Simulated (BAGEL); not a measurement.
**CH3ClFIn (SMILES [CH3][In]([F])[Cl]), step by step**

Aim: the energy (HF/ANO-RCC-VDZP), then the energy (NEVPT2(2,2)/ANO-RCC-VDZP) of CH3ClFIn. 

The results are computed with BAGEL 1.2.2.

## (1) The system as given

The species is CH3ClFIn (7 atoms), meant as a singlet with charge 0. SMILES: `[CH3][In]([F])[Cl]`. The C1–H6 distance was set to 1.471 Å, away from the relaxed value.

Bond lengths: C1–In2 2.122 Å, In2–F3 1.947 Å, In2–Cl4 2.316 Å, C1–H5 1.089 Å, C1–H7 1.088 Å. Angles: C1–In2–F3 121.8°, C1–In2–Cl4 129.4°, F3–In2–Cl4 108.8°, In2–C1–H5 109.1°, In2–C1–H7 109.1°, H5–C1–H7 110.4°. A long bond or contact: C1–H6 1.471 Å.

## (2) The energy at HF/ANO-RCC-VDZP (DKH2, density fitting with AutoAux) (run 1)

Input file job.json:

```json
{ "bagel" : [

{
  "title" : "molecule",
  "basis" : "ano-rcc-vdzp.json",
  "df_basis" : "ano-rcc-vdzp-autoaux.json",
  "angstrom" : true,
  "dkh" : true,
  "geometry" : [
    { "atom" : "C", "xyz" : [      -0.215627,       1.030394,       0.097883 ] },
    { "atom" : "In", "xyz" : [       0.566173,      -0.767106,      -0.713717 ] },
    { "atom" : "F", "xyz" : [       2.481173,      -1.046506,      -0.929917 ] },
    { "atom" : "Cl", "xyz" : [      -0.553227,      -2.649706,      -1.464917 ] },
    { "atom" : "H", "xyz" : [      -0.937727,       1.451994,      -0.600217 ] },
    { "atom" : "H", "xyz" : [      -0.891300,       0.725700,       1.368500 ] },
    { "atom" : "H", "xyz" : [       0.601473,       1.729394,       0.265783 ] }
  ]
},

{
  "title" : "hf"
},

{
  "title" : "print",
  "file" : "orbitals.molden",
  "orbitals" : true
}

]}
```

The basis set ANO-RCC-VDZP is read from a file made from the Basis Set Exchange's data (not shown).

The run is started by

```
$ BAGEL_NUM_THREADS=1 BAGEL job.json > job.out
```

Log:

```text
* using 1 threads per process

  ===============================================================
  ===============================================================

  *** Geometry ***

  { "atom" : "C", "xyz" : [     -0.407476,      1.947162,      0.184972 ] },
  { "atom" : "In", "xyz" : [      1.069912,     -1.449620,     -1.348730 ] },
  { "atom" : "F", "xyz" : [      4.688737,     -1.977610,     -1.757288 ] },
  { "atom" : "Cl", "xyz" : [     -1.045448,     -5.007219,     -2.768292 ] },
  { "atom" : "H", "xyz" : [     -1.772047,      2.743871,     -1.134246 ] },
  { "atom" : "H", "xyz" : [     -1.684313,      1.371374,      2.586090 ] },
  { "atom" : "H", "xyz" : [      1.136619,      3.268081,      0.502257 ] },

  Number of auxiliary basis functions:     1185

  Since a DF basis is specified, we compute 2- and 3-index integrals:
    o Being stored without compression. Storage requirement is 0.103 GB

  Number of basis functions:      104
  Number of electrons      :       84

    * METHOD: MOLECULE                             3.34

  *** RHF ***

  === Nuclear Repulsion ===
   474.8200150610

      * DIIS with orbital gradients will be used.

  === RHF iteration (ano-rcc-vdzp.json) ===
      0      -6476.96481657          0.01785025           0.93
      1      -6477.10956939          0.01330570           0.94
      2      -6477.23733468          0.00172050           0.95
      3      -6477.23969044          0.00061936           0.95
      4      -6477.24009053          0.00012585           0.94
      5      -6477.24011033          0.00004083           0.97
      6      -6477.24011308          0.00001501           0.95
      7      -6477.24011367          0.00000397           0.92
      8      -6477.24011370          0.00000169           0.91
      9      -6477.24011371          0.00000065           0.91
     10      -6477.24011372          0.00000031           0.92
     11      -6477.24011371          0.00000009           0.90
     12      -6477.24011371          0.00000003           0.90
     13      -6477.24011372          0.00000001           0.95
     14      -6477.24011370          0.00000000           0.93
    * SCF iteration converged.

    * Permanent dipole moment:
           (    0.922731,    -1.444074,    -0.584186) a.u.

    * METHOD: HF                                  16.83

    * METHOD: PRINT                                0.02

  ===============================================================
```

It took 20 s on 1 thread of Arm Neoverse V1, shared host; peak memory 0.39 GiB.

## (3) The energy at NEVPT2(2,2)/ANO-RCC-VDZP (DKH2, density fitting with AutoAux) (run 2)

Input file nevpt2.json:

```json
{ "bagel" : [

{
  "title" : "molecule",
  "basis" : "ano-rcc-vdzp.json",
  "df_basis" : "ano-rcc-vdzp-autoaux.json",
  "angstrom" : true,
  "dkh" : true,
  "geometry" : [
    { "atom" : "C", "xyz" : [      -0.215627,       1.030394,       0.097883 ] },
    { "atom" : "In", "xyz" : [       0.566173,      -0.767106,      -0.713717 ] },
    { "atom" : "F", "xyz" : [       2.481173,      -1.046506,      -0.929917 ] },
    { "atom" : "Cl", "xyz" : [      -0.553227,      -2.649706,      -1.464917 ] },
    { "atom" : "H", "xyz" : [      -0.937727,       1.451994,      -0.600217 ] },
    { "atom" : "H", "xyz" : [      -0.891300,       0.725700,       1.368500 ] },
    { "atom" : "H", "xyz" : [       0.601473,       1.729394,       0.265783 ] }
  ]
},

{
  "title" : "hf"
},

{
  "title" : "nevpt2",
  "nstate" : 1,
  "nact" : 2,
  "nclosed" : 41,
  "active" : [39, 47],
  "maxiter" : 200,
  "natocc" : true,
  "ncore" : 25
},

{
  "title" : "print",
  "file" : "orbitals.molden",
  "orbitals" : true
}

]}
```

The basis set ANO-RCC-VDZP is read from a file made from the Basis Set Exchange's data (not shown).

The run is started by

```
$ BAGEL_NUM_THREADS=1 BAGEL nevpt2.json > nevpt2.out
```

Log:

```text
* using 1 threads per process

  ===============================================================
  ===============================================================

  *** Geometry ***

  { "atom" : "C", "xyz" : [     -0.407476,      1.947162,      0.184972 ] },
  { "atom" : "In", "xyz" : [      1.069912,     -1.449620,     -1.348730 ] },
  { "atom" : "F", "xyz" : [      4.688737,     -1.977610,     -1.757288 ] },
  { "atom" : "Cl", "xyz" : [     -1.045448,     -5.007219,     -2.768292 ] },
  { "atom" : "H", "xyz" : [     -1.772047,      2.743871,     -1.134246 ] },
  { "atom" : "H", "xyz" : [     -1.684313,      1.371374,      2.586090 ] },
  { "atom" : "H", "xyz" : [      1.136619,      3.268081,      0.502257 ] },

  Number of auxiliary basis functions:     1185

  Since a DF basis is specified, we compute 2- and 3-index integrals:
    o Being stored without compression. Storage requirement is 0.103 GB

  Number of basis functions:      104
  Number of electrons      :       84

    * METHOD: MOLECULE                             3.35

  *** RHF ***

  === Nuclear Repulsion ===
   474.8200150610

      * DIIS with orbital gradients will be used.

  === RHF iteration (ano-rcc-vdzp.json) ===
      0      -6476.96481657          0.01785025           0.91
      1      -6477.10956939          0.01330570           0.91
      2      -6477.23733468          0.00172050           0.92
      3      -6477.23969044          0.00061936           0.91
      4      -6477.24009053          0.00012585           0.92
      5      -6477.24011033          0.00004083           0.93
      6      -6477.24011308          0.00001501           0.87
      7      -6477.24011367          0.00000397           0.90
      8      -6477.24011370          0.00000169           0.91
      9      -6477.24011371          0.00000065           0.91
     10      -6477.24011372          0.00000031           0.91
     11      -6477.24011371          0.00000009           0.92
     12      -6477.24011371          0.00000003           0.91
     13      -6477.24011372          0.00000001           0.91
     14      -6477.24011370          0.00000000           0.91
    * SCF iteration converged.

    * Permanent dipole moment:
           (    0.922731,    -1.444074,    -0.584186) a.u.

    * METHOD: HF                                  16.51

    * freezing 25 orbitals
  ---------------------------
      CASSCF calculation
  ---------------------------

    ==== Active orbitals : =====
         Orbital 39
         Orbital 47
    ============================

    * nstate   :      1
    * nclosed  :     41
    * nact     :      2
    * nvirt    :     61
  === CASSCF iteration (ano-rcc-vdzp.json) ===

    * Using the second-order algorithm

      0  0     -6477.24052136     7.43e-05      0.26

      1  0     -6477.25938361     1.29e-03      3.26

      2  0     -6477.26643721     2.51e-04      3.88

      3  0     -6477.26682019     5.66e-05      4.02

      4  0     -6477.26682654     1.04e-05      4.05

      5  0     -6477.26682665     1.92e-06      4.07

      6  0     -6477.26682666     4.35e-07      4.06

      7  0     -6477.26682666     1.09e-07      3.86

      8  0     -6477.26682666     2.83e-08      3.67

      9  0     -6477.26682666     7.46e-09      3.48

    * Second-order optimization converged. *

     guess   0:   closed 1.                   open ..

  === FCI iteration ===

      0  0     -6477.23932136     8.23e-02      0.00
      1  0     -6477.26681640     1.29e-03      0.00
      2  0 *   -6477.26682666     5.66e-16      0.00

     * ci vector, state   0, <S^2> = 0.0000
       2.     0.9863135607
       .2    -0.1648804414

  === DF-NEVPT2 calculation ===

    * 3-index integral transformation done
    * assembly done

      NEVPT2 correlation energy:   -0.9277515828      0.39

          (+0)     -0.8150221646
          (+0)'    -0.0729365019
          (+1)     -0.0051262111
          (+1)'    -0.0000435600
          (+2)     -0.0002902159
          (-1)     -0.0275879530
          (-1)'    -0.0001650072
          (-2)     -0.0065799691

      NEVPT2 total energy:       -6478.1945782383

    * METHOD: NEVPT2                              39.64

    * METHOD: PRINT                                0.02

  ===============================================================
```

It took 60 s on 1 thread of Arm Neoverse V1, shared host; peak memory 0.41 GiB.

## (4) Outcome

| quantity | value |
| --- | --- |
| run 1, HF/ANO-RCC-VDZP: total energy | -6477.24011 Eh |
| run 1, HF/ANO-RCC-VDZP: dipole moment | 4.60 D |
| run 1, HF/ANO-RCC-VDZP: HOMO energy | -11.89 eV |
| run 1, HF/ANO-RCC-VDZP: LUMO energy | 0.86 eV |
| run 1, HF/ANO-RCC-VDZP: HOMO–LUMO gap | 12.76 eV |
| run 2, NEVPT2(2,2)/ANO-RCC-VDZP: total energy | -6478.19458 Eh |
